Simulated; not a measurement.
# MoP3Pt2: one candidate structure, part 3 of 3

Aim: relax MoP3Pt2 from this start, MAX phase (312) type (P6_3/mmc, No. 194), and see where it ends.

DFT PBE, scalar-relativistic, plane waves, PAW. The steps go on from the part before.

### Step 4. Full relaxation

The input, input.yaml:

```yaml
crystal:
  lattice:
    - [3.3750308434, 0.0, 0.0]
    - [-1.6875154217, 2.922862449, 0.0]
    - [0.0, 0.0, 18.8264971919]
  atoms:
    - { symbol: Mo, position: [0.0, 0.0, 0.25] }
    - { symbol: Mo, position: [0.0, 0.0, 0.75] }
    - { symbol: P, position: [0.0, 0.0, 0.5] }
    - { symbol: P, position: [0.0, 0.0, 0.0] }
    - { symbol: P, position: [0.3333333333, 0.6666666667, 0.3332649225] }
    - { symbol: P, position: [0.6666666667, 0.3333333333, 0.8332649225] }
    - { symbol: P, position: [0.6666666667, 0.3333333333, 0.6667350775] }
    - { symbol: P, position: [0.3333333333, 0.6666666667, 0.1667350775] }
    - { symbol: Pt, position: [0.3333333333, 0.6666666667, 0.9161508989] }
    - { symbol: Pt, position: [0.6666666667, 0.3333333333, 0.4161508989] }
    - { symbol: Pt, position: [0.6666666667, 0.3333333333, 0.0838491011] }
    - { symbol: Pt, position: [0.3333333333, 0.6666666667, 0.5838491011] }
basis:
  ecutwfc: 420
kpoints:
  mp_grid: { grid: [12, 12, 2] }
hamiltonian:
  xc: pbe
scf:
  occupations: { method: gaussian, width: 0.1 }
output:
  forces: true
  stress: true
  eigenvalues: true
relax:
  adjacent_minimum: "off"
  f_tol: 0.01
  max_steps: 80
  cell: { stress_tol: 0.05 }
```

Launch:

```
> dft run input.yaml --threads 1 --pin off --max-ram 2560MiB --backend cpu --events-out ev --progress --plain --runs-dir out
```

Output:

```text
Warning: RAYON_NUM_THREADS=1 ignored (pool sized by the plan → 1); use --threads N
Engine: dft, aarch64-unknown-linux-gnu
Pseudopotentials: kind: paw
Pseudopotential: Mo, paw, valence charge 14, recommended cutoff 420 eV (normal), Mo.paw
Pseudopotential: P, paw, valence charge 5, recommended cutoff 420 eV (normal), P.paw
Pseudopotential: Pt, paw, valence charge 18, recommended cutoff 420 eV (normal), Pt.paw
Functional definition: PBE
  parameter kappa = 0.804
  parameter beta = 0.06672455060314922
  exchange = pbe_x(kappa = kappa, mu = beta*pi^2/3)
  correlation = pbe_c(beta = beta)
Crystal: 12 atoms, lattice volume = 185.719 Å³
Basis set: ecut = 420 eV, 3663 PW (Γ), exchange–correlation on 48×48×256 points (8 copies of the dense FFT grid, shifted against one another)
Bands: 78, of which v1, the nominal top of the filled ones, is band 65 counted from 1 (64 counted from 0)
Symmetry: 24 space group operations
Space group: P63/mmc (ITA 194), of the structure as read, at distance tolerance 5.7e-5 Å
k-points: 38 of 288
Non-local potential: Mo, projectors of the file, l = 0: 3, l = 1: 2, l = 2: 2, l = 3: 1
Non-local potential: P, projectors of the file, l = 0: 2, l = 1: 2, l = 2: 2
Non-local potential: Pt, projectors of the file, l = 0: 3, l = 1: 2, l = 2: 2, l = 3: 1
PAW form: soft (Blöchl's): semilocal exchange-correlation on the pseudo side does not see the compensation charge
PAW one-centre angular grid: Mo, 590 points (default); XC on 64 Gauss nodes
PAW one-centre angular grid: P, 110 points (default); XC on 64 Gauss nodes
PAW one-centre angular grid: Pt, 590 points (default); XC on 64 Gauss nodes
Initial density: superposition of atomic densities (neutral atoms: chi_scale 0, normalization atom), corrected by the library's trained network
Initial wavefunctions: pseudopotential atomic-orbital guess
Functional: x = pbe(κ = 0.804, μ = 0.2195149727645171), c = pbe(β = 0.06672455060314922)
SCF iter   1: F=—  HF=-64539.880475 eV  |F-HF|=—  |Δ(HF+E_count)|=         —  Δρ=5.68e-3  dr2=6.85e-2  ethr=1.77e-3  ⟨swp⟩=7.3  Hψ=11942  notcnv=0  defer=4
preconditioner: auto → Kerker (q_TF=auto, 2.571 Å⁻¹)  [metal: Δε(μ)=0.020 eV  Ē_g=6.785 eV  σ=0.100 eV  W_gap=0.11  n_scr=68 (ndim 8)  ℏωp=24.7 eV  f_vac=0.000  D(μ)=9.98/eV (n_scr^D=96)]
SCF iter   2: F=—  HF=-64539.879568 eV  |F-HF|=—  |Δ(HF+E_count)|=   9.08e-4  Δρ=3.34e-3  dr2=2.60e-2  ethr=5.27e-5  ⟨swp⟩=1.2  Hψ=3436  notcnv=0  defer=5
SCF iter   3: F=—  HF=-64539.877244 eV  |F-HF|=—  |Δ(HF+E_count)|=   2.32e-3  Δρ=4.72e-4  dr2=7.33e-4  ethr=2.00e-5  ⟨swp⟩=2.1  Hψ=4299  notcnv=0  defer=5
SCF iter   4: F=—  HF=-64539.877153 eV  |F-HF|=—  |Δ(HF+E_count)|=   9.05e-5  Δρ=1.64e-4  dr2=9.46e-5  ethr=5.64e-7  ⟨swp⟩=2.2  Hψ=4148  notcnv=0  defer=5
SCF iter   5: F=—  HF=-64539.877147 eV  |F-HF|=—  |Δ(HF+E_count)|=   6.03e-6  Δρ=5.35e-5  dr2=8.29e-6  ethr=7.28e-8  ⟨swp⟩=2.6  Hψ=4166  notcnv=0  defer=5
SCF iter   6: F=—  HF=-64539.877147 eV  |F-HF|=—  |Δ(HF+E_count)|=   2.89e-7  Δρ=1.35e-5  dr2=9.13e-7  ethr=6.38e-9  ⟨swp⟩=2.6  Hψ=4293  notcnv=0  defer=5
SCF iter   7: F=-64539.877147 eV  HF=-64539.877147 eV  |F-HF|=4.29e-8  |Δ(HF+E_count)|=   1.93e-8  Δρ=3.65e-6  dr2=7.04e-8  ethr=7.69e-11  ⟨swp⟩=7.2  Hψ=12210  notcnv=0
SCF 1 converged in 7 iterations: F = -64539.877147 eV  dr2 = 7.04e-8
relax step   1: F+E_penalty+E_count = -64539.87714742 eV  Δ(F+E_penalty+E_count) = +0.000e0 eV  max|allowed force component| = 6.112e-2 eV/Å  Δτ_max = 0.0000 Å  P = -0.082 GPa  Ω = 185.719 Å³  (7 SCF iters, dr2 threshold 1.00e-7 eV, accepted)
Crystal: 12 atoms, lattice volume = 185.702 Å³
Initial density: handed on by an earlier stage of this run
Initial wavefunctions: those handed on with the density
iter 1 solved again at ethr=4.34e-7 eV; its pass at ethr=3.10e-3 eV (dr2=5.64e-4 eV) is discarded
SCF iter   1: F=—  HF=-64539.878200 eV  |F-HF|=—  |Δ(HF+E_count)|=         —  Δρ=6.39e-4  dr2=4.30e-4  ethr=4.34e-7  ⟨swp⟩=3.0  Hψ=12656  notcnv=0
preconditioner: auto → Kerker (q_TF=auto, 2.571 Å⁻¹)  [metal: Δε(μ)=0.020 eV  Ē_g=6.784 eV  σ=0.100 eV  W_gap=0.11  n_scr=68 (ndim 8)  ℏωp=24.7 eV  f_vac=0.000  D(μ)=9.86/eV (n_scr^D=96)]
SCF iter   2: F=—  HF=-64539.878166 eV  |F-HF|=—  |Δ(HF+E_count)|=   3.45e-5  Δρ=3.46e-4  dr2=1.36e-4  ethr=3.31e-7  ⟨swp⟩=1.0  Hψ=2964  notcnv=0
SCF iter   3: F=—  HF=-64539.878134 eV  |F-HF|=—  |Δ(HF+E_count)|=   3.22e-5  Δρ=4.45e-5  dr2=5.69e-6  ethr=1.05e-7  ⟨swp⟩=2.6  Hψ=4234  notcnv=0
SCF iter   4: F=—  HF=-64539.878133 eV  |F-HF|=—  |Δ(HF+E_count)|=   9.85e-7  Δρ=1.48e-5  dr2=5.59e-7  ethr=4.38e-9  ⟨swp⟩=2.1  Hψ=4101  notcnv=0
iter 5 did not close the SCF: its close was put off for the readings that it lacked (scf_convergence_deferred on its scf_iter line)
SCF iter   5: F=-64539.878133 eV  HF=-64539.878133 eV  |F-HF|=5.88e-8  |Δ(HF+E_count)|=   4.72e-8  Δρ=3.32e-6  dr2=7.94e-8  ethr=4.30e-10  ⟨swp⟩=2.4  Hψ=4356  notcnv=0
SCF iter   6: F=-64539.878133 eV  HF=-64539.878133 eV  |F-HF|=6.81e-9  |Δ(HF+E_count)|=   3.99e-9  Δρ=1.01e-6  dr2=7.91e-9  ethr=6.11e-11  ⟨swp⟩=3.0  Hψ=9155  notcnv=0
SCF 2 converged in 6 iterations: F = -64539.878133 eV  dr2 = 7.91e-9
relax step   2: F+E_penalty+E_count = -64539.87813273 eV  Δ(F+E_penalty+E_count) = -9.853e-4 eV  max|allowed force component| = 8.752e-3 eV/Å  Δτ_max = 0.0050 Å  P = +0.020 GPa  Ω = 185.702 Å³  energy of the carried Pulay correction = +4.796e-6 eV  (6 SCF iters, dr2 threshold 2.33e-7 eV, accepted)
Initial wavefunctions: pseudopotential atomic-orbital guess (no wavefunctions were taken with the density)
iter 1 solved again at ethr=6.71e-8 eV; its pass at ethr=3.10e-3 eV (dr2=8.73e-5 eV) is discarded
SCF iter   1: F=—  HF=-64539.878128 eV  |F-HF|=—  |Δ(HF+E_count)|=         —  Δρ=4.73e-6  dr2=1.15e-8  ethr=6.71e-8  ⟨swp⟩=3.7  Hψ=19534  notcnv=0
eigensolver tolerance schedule: the retry pair's looser diagonalisation over-reported the residual by 7589.66 of it (diagonalisation noise at 0.20 of the residual, at the tolerance the schedule requests for it); recorded, not acted on — ethr = c·dr2/N_el stays at c = 1.0e-1
preconditioner: auto → Kerker (q_TF=auto, 2.571 Å⁻¹)  [metal: Δε(μ)=0.021 eV  Ē_g=6.784 eV  σ=0.100 eV  W_gap=0.12  n_scr=68 (ndim 8)  ℏωp=24.7 eV  f_vac=0.000  D(μ)=9.88/eV (n_scr^D=96)]
SCF iter   2: F=—  HF=-64539.878119 eV  |F-HF|=—  |Δ(HF+E_count)|=   9.08e-6  Δρ=2.30e-6  dr2=5.59e-9  ethr=8.85e-12  ⟨swp⟩=3.0  Hψ=6654  notcnv=0
SCF iter   3: F=—  HF=-64539.878119 eV  |F-HF|=—  |Δ(HF+E_count)|=   1.91e-9  Δρ=3.93e-7  dr2=7.59e-10  ethr=4.30e-12  ⟨swp⟩=2.5  Hψ=4429  notcnv=0
SCF iter   4: F=—  HF=-64539.878119 eV  |F-HF|=—  |Δ(HF+E_count)|=    0.00e0  Δρ=1.13e-7  dr2=1.53e-10  ethr=1.00e-12  ⟨swp⟩=1.0  Hψ=2964  notcnv=0
iter 5 did not close the SCF: its close was put off for the readings that it lacked (scf_convergence_deferred on its scf_iter line)
SCF iter   5: F=-64539.878119 eV  HF=-64539.878119 eV  |F-HF|=0.00e0  |Δ(HF+E_count)|=  1.46e-11  Δρ=4.88e-8  dr2=8.64e-12  ethr=1.00e-12  ⟨swp⟩=1.0  Hψ=2964  notcnv=0
iter 6 did not close the SCF: its close was put off for the readings that it lacked (scf_convergence_deferred on its scf_iter line)
SCF iter   6: F=-64539.878119 eV  HF=-64539.878119 eV  |F-HF|=1.46e-11  |Δ(HF+E_count)|=    0.00e0  Δρ=1.08e-8  dr2=3.07e-13  ethr=1.00e-12  ⟨swp⟩=1.0  Hψ=2964  notcnv=0
iter 7 did not close the SCF: its close was put off for the readings that it lacked (scf_convergence_deferred on its scf_iter line)
SCF iter   7: F=-64539.878119 eV  HF=-64539.878119 eV  |F-HF|=1.46e-11  |Δ(HF+E_count)|=  1.46e-11  Δρ=3.81e-9  dr2=1.99e-14  ethr=1.00e-12  ⟨swp⟩=1.0  Hψ=2964  notcnv=0
iter 8 did not close the SCF: its close was put off for the readings that it lacked (scf_convergence_deferred on its scf_iter line)
SCF iter   8: F=-64539.878119 eV  HF=-64539.878119 eV  |F-HF|=1.46e-11  |Δ(HF+E_count)|=  1.46e-11  Δρ=1.23e-9  dr2=2.63e-15  ethr=1.00e-12  ⟨swp⟩=1.0  Hψ=2964  notcnv=0
SCF iter   9: F=-64539.878119 eV  HF=-64539.878119 eV  |F-HF|=0.00e0  |Δ(HF+E_count)|=  1.46e-11  Δρ=2.55e-10  dr2=1.19e-16  ethr=1.00e-12  ⟨swp⟩=1.4  Hψ=6478  notcnv=0
SCF 3 converged in 9 iterations: F = -64539.878119 eV  dr2 = 1.19e-16
relax step   3: F+E_penalty+E_count = -64539.87811933 eV  Δ(F+E_penalty+E_count) = +1.339e-5 eV  max|allowed force component| = 8.734e-3 eV/Å  Δτ_max = 0.0000 Å  P = +0.020 GPa  Ω = 185.702 Å³  stress off target by 4.10e-2 GPa  SCF on the basis re-selected at this cell (its energy is not comparable with the rows above)  (9 SCF iters)
basis re-selected at this cell: Δ(F+E_penalty+E_count) = +1.339e-5 eV, ΔP = -0.000 GPa vs the last step (what re-selecting the basis moved, of the pressure what is left beyond the Pulay correction that the steps carried, after the strain that the cell walked since its last selection, with what the two solves' SCF thresholds leave and, on support functions, any second-order correction that the steps lacked; it is no measure of the basis error at this ecutwfc). This SCF's stress stands 4.10e-2 GPa from its target on what of the cell is left free (relax.cell.stress_tol is 5.00e-2 GPa) and its largest allowed force component is 8.73e-3 eV/Å (relax.f_tol is 1.00e-2 eV/Å): within both
SCF converged after 9 iterations
Free energy (F): -64539.878119 eV
Harris-Foulkes:  -64539.878119 eV  (|F-HF|=0.00e0)
Internal energy: -64539.828727 eV  (E = F + TS)
E sigma→0 (E₀):  -64539.853423 eV
Entropy (-TS):   -0.049392 eV (-4.116 meV/atom)
Fermi energy:    16.016453 eV
--- Per-component energies (eV) ---
  E_band       = -1014.619579
  E_kinetic    = 3871.032445
  E_local      = -10703.306023  (includes V_loc(G=0)·N_el)
  E_nonlocal   = 1286.048137
  E_hartree    = 4033.575560
  E_xc         = -1789.053164
  E_vxc        = -2042.426591  (∫ρ·V_xc dr)
  E_paw        = -47637.052971  (= ΣΔE_a)
  E_vpaw       = -1493.119606  (= ΣTr[D̂ρ^β])
  E_aug_tail   = 0.000939  (compensation charges beyond the density's cutoff)
  E_ewald      = -13601.073650
  E_smearing   = -0.049392  (= −TS)
  E_closure    = 0.000000  (closes the sum)
  Σ components = -64539.878119   (vs F -64539.878119, Δ=0.00e0)
--- Forces (eV/Å), atoms counted from 1 ---
  atom   1  Mo     0.00000000     0.00000000     0.00000000
  atom   2  Mo     0.00000000     0.00000000     0.00000000
  atom   3  P      0.00000000    -0.00000000     0.00000000
  atom   4  P      0.00000000    -0.00000000     0.00000000
  atom   5  P      0.00000000    -0.00000000     0.00342478
  atom   6  P      0.00000000     0.00000000     0.00342478
  atom   7  P     -0.00000000     0.00000000    -0.00342478
  atom   8  P     -0.00000000    -0.00000000    -0.00342478
  atom   9  Pt    -0.00000000     0.00000000    -0.00873413
  atom  10  Pt     0.00000000    -0.00000000    -0.00873413
  atom  11  Pt     0.00000000    -0.00000000     0.00873413
  atom  12  Pt     0.00000000     0.00000000     0.00873413
  max |Σ_I F_I| component: 5.55e-17 eV/Å
--- Stress (GPa, compression-positive) ---
        0.041025       0.000000       0.000000
        0.000000       0.041025       0.000000
        0.000000       0.000000      -0.022655
  P = ⅓ Tr σ = 0.0198 GPa (0.198 kbar)
--- Band table (eV; the first three rows and the last of 38) ---
  k-point 0: bands = ["-82.4913", "-82.4913", "-82.4912", "-82.4912", "-44.8628", "-44.8628", "-36.8215", "-36.8215", "-36.8131", "-36.8131", "-36.6945", "-36.6945", "-36.6945", "-36.6945", "-36.6936", "-36.6936", "-36.6936", "-36.6936", "-18.9879", "-18.9879", "-18.9042", "-18.9042", "-18.9042", "-18.9042", "2.4115", "2.7083", "2.9956", "3.9515", "4.0483", "4.9541", "8.0558", "9.2426", "9.5369", "11.0205", "11.0680", "11.0680", "11.1055", "11.1055", "11.6327", "11.6327", "11.6637", "11.7103", "11.7103", "12.0870", "12.6688", "12.6688", "12.6702", "12.6702", "13.0763", "13.0763", "13.0941", "13.0941", "13.7423", "13.7423", "13.8748", "13.8748", "13.9445", "14.0564", "14.7268", "14.7268", "14.8342", "14.8342", "14.9301", "15.6109", "15.9224", "16.2535", "17.6064", "17.6064", "17.8541", "17.8541", "19.1012", "19.1012", "19.5894", "19.5894", "20.4547", "20.4547", "20.4765", "20.4765"]
  k-point 1: bands = ["-82.4913", "-82.4913", "-82.4912", "-82.4912", "-44.8628", "-44.8628", "-36.8215", "-36.8215", "-36.8131", "-36.8131", "-36.6945", "-36.6945", "-36.6945", "-36.6945", "-36.6935", "-36.6935", "-36.6935", "-36.6935", "-18.9879", "-18.9879", "-18.9042", "-18.9042", "-18.9042", "-18.9042", "2.5110", "2.5110", "3.3762", "3.3762", "4.6379", "4.6379", "8.4672", "8.4672", "10.3993", "10.3993", "11.0857", "11.0857", "11.0857", "11.0857", "11.6723", "11.6723", "11.6723", "11.6723", "11.9452", "11.9452", "12.6667", "12.6667", "12.6667", "12.6667", "13.0912", "13.0912", "13.0912", "13.0912", "13.7999", "13.7999", "13.7999", "13.7999", "13.9900", "13.9900", "14.7869", "14.7869", "14.7869", "14.7869", "15.2196", "15.2196", "16.1491", "16.1491", "17.7119", "17.7119", "17.7119", "17.7119", "19.3607", "19.3607", "19.3607", "19.3607", "20.4582", "20.4582", "20.4582", "20.4582"]
  k-point 2: bands = ["-82.4913", "-82.4913", "-82.4911", "-82.4911", "-44.8617", "-44.8617", "-36.8210", "-36.8210", "-36.8129", "-36.8129", "-36.6970", "-36.6970", "-36.6961", "-36.6961", "-36.6952", "-36.6952", "-36.6942", "-36.6942", "-18.9854", "-18.9854", "-18.9181", "-18.9181", "-18.9074", "-18.9074", "2.5283", "2.8176", "3.0981", "4.0270", "4.1087", "4.9657", "8.1909", "9.3022", "9.5650", "10.9509", "11.0364", "11.1096", "11.1426", "11.1574", "11.2717", "11.5525", "11.6726", "11.7384", "11.7889", "12.0746", "12.4885", "12.5629", "12.5938", "12.6248", "13.0092", "13.0304", "13.0809", "13.0846", "13.7066", "13.8097", "13.8694", "13.9234", "13.9822", "14.1634", "14.1917", "14.5776", "14.6737", "14.7939", "15.5595", "15.9604", "16.0903", "16.3208", "17.3018", "17.4393", "17.6349", "17.8503", "18.8310", "19.1495", "19.2326", "19.4245", "19.9085", "19.9249", "20.2348", "20.4963"]
  k-point 37: bands = ["-82.4902", "-82.4902", "-82.4902", "-82.4902", "-44.8439", "-44.8439", "-36.8121", "-36.8121", "-36.8121", "-36.8121", "-36.7213", "-36.7213", "-36.7204", "-36.7204", "-36.7204", "-36.7204", "-36.7193", "-36.7193", "-19.0582", "-19.0582", "-19.0350", "-19.0350", "-18.9465", "-18.9465", "5.2988", "5.2988", "5.3098", "5.3098", "5.4977", "5.4977", "9.4319", "9.4319", "9.5992", "9.5992", "9.9875", "9.9875", "10.5504", "10.5504", "10.5762", "10.5762", "10.7118", "10.7118", "10.7276", "10.7276", "11.1556", "11.1556", "11.5992", "11.5992", "13.7058", "13.7058", "13.8417", "13.8417", "13.9221", "13.9221", "14.1551", "14.1551", "14.3249", "14.3249", "14.7128", "14.7128", "15.5373", "15.5373", "15.5565", "15.5565", "15.9605", "15.9605", "16.5170", "16.5170", "17.0772", "17.0772", "17.4751", "17.4751", "17.8345", "17.8345", "19.0373", "19.0373", "19.6744", "19.6744"]
--- Relaxed structure (2 steps of the walk, 2 accepted, 1 SCFs on fresh bases) ---
  F+E_penalty+E_count = -64539.87811933 eV   max|allowed force component| = 8.734e-3 eV/Å   (the final SCF, on the basis selected at the relaxed cell)
  cell:  # Å, volume = 185.7021 Å³
    - [3.378192380824446, 0.0, 0.0]
    - [-1.689096190412223, 2.925600420665005, 0.0]
    - [0.0, 0.0, 18.7895946888641]
  atoms:
    - { symbol: Mo, position: [-9.262612519933342e-34, -1.1416116891432152e-33, 0.25] }
    - { symbol: Mo, position: [-1.7633236829715426e-34, 9.669294856939755e-34, 0.75] }
    - { symbol: P, position: [-9.255150524107987e-35, -9.283209436742516e-35, 0.5] }
    - { symbol: P, position: [-9.542465029683785e-35, -8.802747580497064e-35, 1.9196386905012023e-21] }
    - { symbol: P, position: [0.3333333333333333, 0.6666666666666666, 0.33299945477990694] }
    - { symbol: P, position: [0.6666666666666666, 0.3333333333333333, 0.8329994547799069] }
    - { symbol: P, position: [0.6666666666666666, 0.3333333333333333, 0.6670005452200933] }
    - { symbol: P, position: [0.3333333333333333, 0.6666666666666666, 0.16700054522009314] }
    - { symbol: Pt, position: [0.3333333333333333, 0.6666666666666666, 0.9160057764734852] }
    - { symbol: Pt, position: [0.6666666666666666, 0.3333333333333333, 0.4160057764734852] }
    - { symbol: Pt, position: [0.6666666666666666, 0.3333333333333333, 0.0839942235265149] }
    - { symbol: Pt, position: [0.3333333333333333, 0.6666666666666666, 0.5839942235265149] }
```

It took 1.8 min on 1 thread of Arm Neoverse V2, shared host; peak memory 0.7 GiB.

Step by step:

| step | E - E(step 1) (eV/cell) | largest force component (eV/Å) | pressure (GPa) | volume (Å³) |
| --- | --- | --- | --- | --- |
| 1 | 0.0000 | 0.0611 | -0.08 | 185.72 |
| 2 | -0.0010 | 0.0088 | 0.02 | 185.70 |
| 3 | -0.0010 | 0.0087 | 0.02 | 185.70 |

Step 1 is the start. Step 3 repeats the geometry before it on a plane-wave basis chosen anew for that cell, so its energy need not be comparable with the rows above.

|  | before | after | change |
| --- | --- | --- | --- |
| a (Å) | 3.375 | 3.378 | +0.1 % |
| b (Å) | 3.375 | 3.378 | +0.1 % |
| c (Å) | 18.826 | 18.790 | -0.2 % |
| volume (Å³/atom) | 15.48 | 15.48 | 0.0 % |
| shortest distance (Å) | 2.496 | 2.497 | 0.0 % |
| space group (0.01 Å) | P6_3/mmc | P6_3/mmc | same |

The run keeps the 24 symmetry operations of the start, so it could not have lowered the symmetry.

### Step 5. Results

The summary covers parts 1 to 3. Changes of volume or cell count from the first structure of part 1.

Formation energies count from the elements, computed with the same settings in runs not shown here.

```
                          quantity                                                                        value
                              cell  a = 3.378 Å, b = 3.378 Å, c = 18.790 Å, α = 90.00°, β = 90.00°, γ = 120.00°
                       space group                                                           P6_3/mmc (No. 194)
                            volume                                                                15.48 Å³/atom
                   gap on the mesh                                                                 none (metal)
formation energy from the elements                                                               -0.141 eV/atom
```

The space group stayed P6_3/mmc, and from the first guess the volume went from 15.88 to 15.48 Å³/atom. With -0.14 eV/atom it lies under the elements, which doesn't yet make it stable against other compounds of them. The runs treat Pt without spin-orbit coupling.
